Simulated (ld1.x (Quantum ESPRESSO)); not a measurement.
# An ultrasoft potential for Nd, from input to tests, part 2 of 2

Do these settings give a usable potential? It is generated, then checked for transferability, scattering, ghosts and hardness.

ld1.x (Quantum ESPRESSO) 7.5; PBE, scalar-relativistic. Earlier steps stand in the parts before.

## Step 3: Testing the new file in other configurations

Nd.test.in reads:

```
 &input
   title='Nd', zed=60., rel=1, dft='PBE', iswitch=2,
   config='[Xe] 4f4 5d0 6s2 6p0'
 /
 &test
   file_pseudo='Nd.UPF', nconf=8,
   configts(1)='4f4 5s2 5p6 5d0 6s2 6p0',
   configts(2)='4f4 5s2 5p6 5d0 6s1 6p0',
   configts(3)='4f4 5s2 5p6 5d0 6s0 6p0',
   configts(4)='4f3 5s2 5p6 5d0 6s0 6p0',
   configts(5)='4f4 5s1 5p6 5d0 6s2 6p0',
   configts(6)='4f2 5s2 5p6 5d0 6s0 6p0',
   configts(7)='4f4 5s2 5p5 5d0 6s2 6p0',
   configts(8)='4f5 5s2 5p6 5d0 6s0 6p0'
 /
```

Command:

```bash
$ ld1.x < Nd.test.in > Nd.test.out
```

Nd.test.out, the pseudopotential blocks, each with the warnings that came before it:

```text
     ---------------------- Testing the pseudopotential ----------------------

     Nd
     scalar relativistic calculation

     atomic number is 60.00   valence charge is 14.00
     dft =PBE   lsd =0 sic =0 latt =0  beta=0.20 tr2=1.0E-14
     mesh =1257 r(mesh) = 100.04854 xmin = -7.00 dx = 0.01250

     n l     nl             e AE (Ry)        e PS (Ry)    De AE-PS (Ry)
     4 3     4F   1( 4.00)       -0.12871       -0.12866       -0.00005
     1 0     5S   1( 2.00)       -2.97396       -2.97394       -0.00003
     2 1     5P   1( 6.00)       -1.62347       -1.62345       -0.00002
     3 2     5D   1( 0.00)       -0.14092       -0.14091       -0.00001
     2 0     6S   1( 2.00)       -0.25737       -0.25736       -0.00001
     3 1     6P   1( 0.00)       -0.09054       -0.09053       -0.00000

     eps = 7.5E-15  iter = 13

     Etot =  -19247.976098 Ry,   -9623.988049 Ha, -261882.056035 eV
     Etotps =  -113.992258 Ry,     -56.996129 Ha,   -1550.943674 eV

     Ekin =      67.623415 Ry,      33.811708 Ha,     920.063438 eV
     Encl =    -262.737169 Ry,    -131.368584 Ha,   -3574.721290 eV
     Ehrt =     101.416780 Ry,      50.708390 Ha,    1379.845585 eV
     Ecxc =     -13.746109 Ry,      -6.873054 Ha,    -187.025335 eV
     Epseu=      -6.549176 Ry,      -3.274588 Ha,     -89.106073 eV

     ---------------------- End of pseudopotential test ----------------------

     ---------------------- Testing the pseudopotential ----------------------

     Nd
     [...]
     n l     nl             e AE (Ry)        e PS (Ry)    De AE-PS (Ry)
     4 3     4F   1( 4.00)       -0.56207       -0.56129       -0.00078
     1 0     5S   1( 2.00)       -3.41257       -3.41272        0.00015
     2 1     5P   1( 6.00)       -2.06109       -2.06106       -0.00003
     3 2     5D   1( 0.00)       -0.53759       -0.53768        0.00009
     2 0     6S   1( 1.00)       -0.60255       -0.60251       -0.00005
     3 1     6P   1( 0.00)       -0.38499       -0.38518        0.00018

     eps = 7.4E-15  iter =  9

     Etot =  -19247.549946 Ry,   -9623.774973 Ha, -261876.257938 eV
     Etotps =  -113.565960 Ry,     -56.782980 Ha,   -1545.143604 eV
     dEtot_ae =       0.426152 Ry
     dEtot_ps =       0.426297 Ry,   Delta E=      -0.000145 Ry

     [...]
     ---------------------- End of pseudopotential test ----------------------

     ---------------------- Testing the pseudopotential ----------------------

     Nd
     [...]
     n l     nl             e AE (Ry)        e PS (Ry)    De AE-PS (Ry)
     4 3     4F   1( 4.00)       -1.07123       -1.07023       -0.00100
     1 0     5S   1( 2.00)       -3.92700       -3.92723        0.00022
     2 1     5P   1( 6.00)       -2.57111       -2.57090       -0.00021
     3 2     5D   1( 0.00)       -0.99726       -0.99721       -0.00005
     2 0     6S   1( 0.00)       -0.98448       -0.98437       -0.00011
     3 1     6P   1( 0.00)       -0.70745       -0.70811        0.00067

     eps = 1.1E-15  iter = 12

     Etot =  -19246.757139 Ry,   -9623.378569 Ha, -261865.471244 eV
     Etotps =  -112.772975 Ry,     -56.386488 Ha,   -1534.354495 eV
     dEtot_ae =       1.218960 Ry
     dEtot_ps =       1.219282 Ry,   Delta E=      -0.000323 Ry

     [...]
     ---------------------- End of pseudopotential test ----------------------

     ---------------------- Testing the pseudopotential ----------------------

     Nd
     [...]
     n l     nl             e AE (Ry)        e PS (Ry)    De AE-PS (Ry)
     4 3     4F   1( 3.00)       -2.26253       -2.31544        0.05291  !
     1 0     5S   1( 2.00)       -4.95712       -4.96137        0.00426
     2 1     5P   1( 6.00)       -3.53154       -3.53709        0.00555  !
     3 2     5D   1( 0.00)       -1.77290       -1.79494        0.02204  !
     2 0     6S   1( 0.00)       -1.56798       -1.57779        0.00981  !
     3 1     6P   1( 0.00)       -1.21126       -1.18603       -0.02524  !

     eps = 2.6E-15  iter = 13

     Etot =  -19245.107187 Ry,   -9622.553593 Ha, -261843.022501 eV
     Etotps =  -111.105260 Ry,     -55.552630 Ha,   -1511.664067 eV
     dEtot_ae =       2.868912 Ry
     dEtot_ps =       2.886998 Ry,   Delta E=      -0.018086 Ry

     [...]
     ---------------------- End of pseudopotential test ----------------------

     ---------------------- Testing the pseudopotential ----------------------

     Nd
     [...]
     n l     nl             e AE (Ry)        e PS (Ry)    De AE-PS (Ry)
     4 3     4F   1( 4.00)       -0.95437       -0.94454       -0.00983  !
     1 0     5S   1( 1.00)       -3.77188       -3.77195        0.00008
     2 1     5P   1( 6.00)       -2.38039       -2.38170        0.00132
     3 2     5D   1( 0.00)       -0.73592       -0.73883        0.00291
     2 0     6S   1( 2.00)       -0.71148       -0.71146       -0.00002
     3 1     6P   1( 0.00)       -0.45616       -0.45628        0.00011

     eps = 1.9E-15  iter = 18

     Etot =  -19244.616987 Ry,   -9622.308493 Ha, -261836.352992 eV
     Etotps =  -110.630990 Ry,     -55.315495 Ha,   -1505.211294 eV
     dEtot_ae =       3.359112 Ry
     dEtot_ps =       3.361268 Ry,   Delta E=      -0.002156 Ry

     [...]
     ---------------------- End of pseudopotential test ----------------------

     Warning: n=3, l=2 expected 0 nodes, found 1
     Warning: n=4, l=3 expected 0 nodes, found 1
     ---------------------- Testing the pseudopotential ----------------------

     Nd
     [...]
     n l     nl             e AE (Ry)        e PS (Ry)    De AE-PS (Ry)
     4 3     4F   1( 2.00)       -3.65761       -3.82703        0.16942  !
     1 0     5S   1( 2.00)       -6.10296       -6.13884        0.03588  !
     2 1     5P   1( 6.00)       -4.59840       -4.62693        0.02853  !
     3 2     5D   1( 0.00)       -2.66043       -2.79149        0.13106  !
     2 0     6S   1( 0.00)       -2.22869       -2.32615        0.09746  !
     3 1     6P   1( 0.00)       -1.79880       -1.71334       -0.08546  !

     eps = 2.3E-15  iter = 14

     Etot =  -19242.158684 Ry,   -9621.079342 Ha, -261802.906073 eV
     Etotps =  -108.053312 Ry,     -54.026656 Ha,   -1470.140203 eV
     dEtot_ae =       5.817415 Ry
     dEtot_ps =       5.938946 Ry,   Delta E=      -0.121531 Ry

     [...]
     ---------------------- End of pseudopotential test ----------------------

     ---------------------- Testing the pseudopotential ----------------------

     Nd
     [...]
     n l     nl             e AE (Ry)        e PS (Ry)    De AE-PS (Ry)
     4 3     4F   1( 4.00)       -0.89200       -0.88743       -0.00457
     1 0     5S   1( 2.00)       -3.72766       -3.72952        0.00186
     2 1     5P   1( 5.00)       -2.34440       -2.34651        0.00212
     3 2     5D   1( 0.00)       -0.71963       -0.72181        0.00217
     2 0     6S   1( 2.00)       -0.70827       -0.70818       -0.00009
     3 1     6P   1( 0.00)       -0.45519       -0.45627        0.00108

     eps = 6.4E-15  iter = 13

     Etot =  -19246.004094 Ry,   -9623.002047 Ha, -261855.225547 eV
     Etotps =  -112.017636 Ry,     -56.008818 Ha,   -1524.077576 eV
     dEtot_ae =       1.972004 Ry
     dEtot_ps =       1.974622 Ry,   Delta E=      -0.002617 Ry

     [...]
     ---------------------- End of pseudopotential test ----------------------

     ---------------------- Testing the pseudopotential ----------------------

     Nd
     [...]
     n l     nl             e AE (Ry)        e PS (Ry)    De AE-PS (Ry)
     4 3     4F   1( 5.00)       -0.21911       -0.21803       -0.00109
     1 0     5S   1( 2.00)       -3.12950       -3.14399        0.01449  !
     2 1     5P   1( 6.00)       -1.81662       -1.82687        0.01025  !
     3 2     5D   1( 0.00)       -0.40307       -0.41433        0.01126  !
     2 0     6S   1( 0.00)       -0.52008       -0.52312        0.00304
     3 1     6P   1( 0.00)       -0.32879       -0.33411        0.00531  !

     eps = 5.6E-15  iter = 19

     Etot =  -19247.361664 Ry,   -9623.680832 Ha, -261873.696223 eV
     Etotps =  -113.371121 Ry,     -56.685561 Ha,   -1542.492682 eV
     dEtot_ae =       0.614435 Ry
     dEtot_ps =       0.621136 Ry,   Delta E=      -0.006702 Ry

     [...]
     ---------------------- End of pseudopotential test ----------------------
```

Excitation and ionisation energies from 4f4 5s2 5p6 5d0 6s2 6p0, with the error of the potential. A star marks tests that logged a warning.

| valence configuration | charge | ΔE all-electron (eV) | error AE − PS (meV) |
| --- | --- | --- | --- |
| 4f4 5s2 5p6 5d0 6s1 6p0 | +1 | 5.798 | -2.0 |
| 4f4 5s2 5p6 5d0 6s0 6p0 | +2 | 16.585 | -4.4 |
| 4f3 5s2 5p6 5d0 6s0 6p0 | +3 | 39.034 | -246 |
| 4f4 5s1 5p6 5d0 6s2 6p0 | +1 | 45.703 | -29 |
| 4f2 5s2 5p6 5d0 6s0 6p0 * | +4 | 79.150 | -1654 |
| 4f4 5s2 5p5 5d0 6s2 6p0 | +1 | 26.830 | -36 |
| 4f5 5s2 5p6 5d0 6s0 6p0 | +1 | 8.360 | -91 |

## Step 4: Scattering by logarithmic derivatives

Taken from the files of the generation run. The phase is arctan(r·u′/u) with u = r·R, unwrapped, with energies in Ry. A pole is an energy at which the radial function vanishes at the test radius. The pseudo phase is shifted by a multiple of π to meet the all-electron one at the reference energy. Levels narrower than the energy grid can be missing from the poles. The last column is the largest difference on the grid between −1 and +1 Ry.

```tsv
channel	radius (bohr)	reference (Ry)	poles AE	poles PS	window around the reference with phases within 0.05 rad (Ry)	largest difference near zero (rad)
s	3.85	-0.26	-2.97, 0.86	-2.97, 0.86, 4.46	below 2.4	0.001
p	3.85	-0.09	-1.59, 1.65	-1.59, 1.66	below 3.2	0.001
d	3.85	-0.14	0.18, 3.13	0.18, 1.96	below 1.1	0.021
f	3.85	-0.13	-0.11, 2.03	-0.11, 2.03	the whole range	0.000
```

Phases (rad) along the scan:

```tsv
E (Ry)	d AE	d PS	p AE	p PS
-5.00	1.454	1.453	1.450	1.450
-4.48	1.447	1.446	1.442	1.442
-3.96	1.439	1.438	1.433	1.433
-3.44	1.429	1.428	1.421	1.421
-2.92	1.416	1.415	1.405	1.405
-2.40	1.399	1.397	1.381	1.381
-1.88	1.375	1.373	1.319	1.319
-1.36	1.335	1.333	-1.764	-1.764
-0.84	1.248	1.246	-1.863	-1.863
-0.32	0.689	0.687	-2.050	-2.050
0.20	-1.587	-1.587	-3.063	-3.063
0.72	-1.841	-1.843	-4.398	-4.398
1.24	-2.449	-2.720	-4.633	-4.632
1.76	-4.244	-4.583	-4.730	-4.729
2.28	-4.565	-4.881	-4.805	-4.801
2.80	-4.670	-5.571	-4.905	-4.894
3.32	-4.733	-7.330	-5.179	-5.112
3.84	-4.791	-7.625	-6.952	-6.523
4.36	-4.872	-7.719	-7.609	-7.540
4.88	-5.080	-7.768	-7.739	-7.707
```

## Step 5: Cutoff and ghost test in a Bessel basis

A separate test, outside the generator: the pseudo-atom's Hamiltonian at the reference potential is diagonalised in spherical Bessel functions j_l(qr) that vanish at 20 bohr, with q² up to the cutoff.

All-electron valence levels (Ry): 5s -2.9740, 6s -0.2574, 5p -1.6235, 6p -0.0905, 5d -0.1409, 4f -0.1287. The lowest levels of each channel (Ry) by cutoff; the last column sums, over occupied levels, occupation times the distance from the level at 400 Ry. A positive value at high cutoff is not a bound level.

```tsv
cutoff (Ry)	s #1	s #2	p #1	p #2	d #1	f #1	Σ f·Δε (mRy)
8	-2.9552	-0.2560	-1.6070	-0.0819	-0.1407	0.0890	1010.7
15	-2.9737	-0.2573	-1.6232	-0.0894	-0.1409	0.0889	873.4
25	-2.9739	-0.2574	-1.6235	-0.0904	-0.1409	0.0889	871.3
40	-2.9740	-0.2574	-1.6235	-0.0905	-0.1409	0.0889	870.9
55	-2.9740	-0.2574	-1.6235	-0.0905	-0.1409	0.0888	870.6
70	-2.9740	-0.2574	-1.6235	-0.0905	-0.1409	0.0884	868.8
100	-2.9740	-0.2574	-1.6235	-0.0905	-0.1409	-0.1076	84.7
140	-2.9740	-0.2574	-1.6235	-0.0905	-0.1409	-0.1267	8.3
200	-2.9740	-0.2574	-1.6235	-0.0905	-0.1409	-0.1285	1.0
230	-2.9740	-0.2574	-1.6235	-0.0905	-0.1409	-0.1286	0.8
300	-2.9740	-0.2574	-1.6235	-0.0905	-0.1409	-0.1288	0.2
400	-2.9740	-0.2574	-1.6235	-0.0905	-0.1409	-0.1288	0.0
```

The sum stays within 10 mRy from 140 Ry and within 1 mRy from 230 Ry. The sum leaves out empty levels, which can need more. Ghost test: no level below the all-electron spectrum of its channel (s, p, d, f tested).

## Step 6: Results

This closing draws on all 2 parts.

| quantity | value |
| --- | --- |
| cutoffs for 10 and 1 mRy, occupied levels | 140 Ry and 230 Ry |
| bound ghosts | none found |
| largest test error (AE − PS) | -1654 meV, for 4f2 5s2 5p6 5d0 6s0 6p0 (this test logged a warning) |
| largest phase difference near zero energy, channels read | 0.021 rad |
| lowest eigenvalue of the overlap (Bessel basis) | 0.033 (p) |
| density cutoff estimated by the generator | 744 Ry |

By total energies transferability is poor: the largest error is 1654 meV on 79.1 eV, for 4f2 5s2 5p6 5d0 6s0 6p0. That test lies far up in energy; among those under 40 eV, nearer to bonding, the largest error is 246 meV. The potential is very hard: the looser tolerance needs 140 Ry. The slowest occupied level is 4f: taken alone it needs 180 Ry to come within 1 mRy, against 15 Ry for 5s. The Bessel-basis test finds no level below the valence levels. Near zero energy the phases of the channels with partial waves agree within 0.021 rad. In the d channel the atom's pole at 3.13 Ry sits lower, at 1.96 Ry, in the pseudo curve.

Timing: the run behind this needed 2.8 s of wall time on one thread of Arm Neoverse V1. The machine was shared with other jobs, which can slow a run.
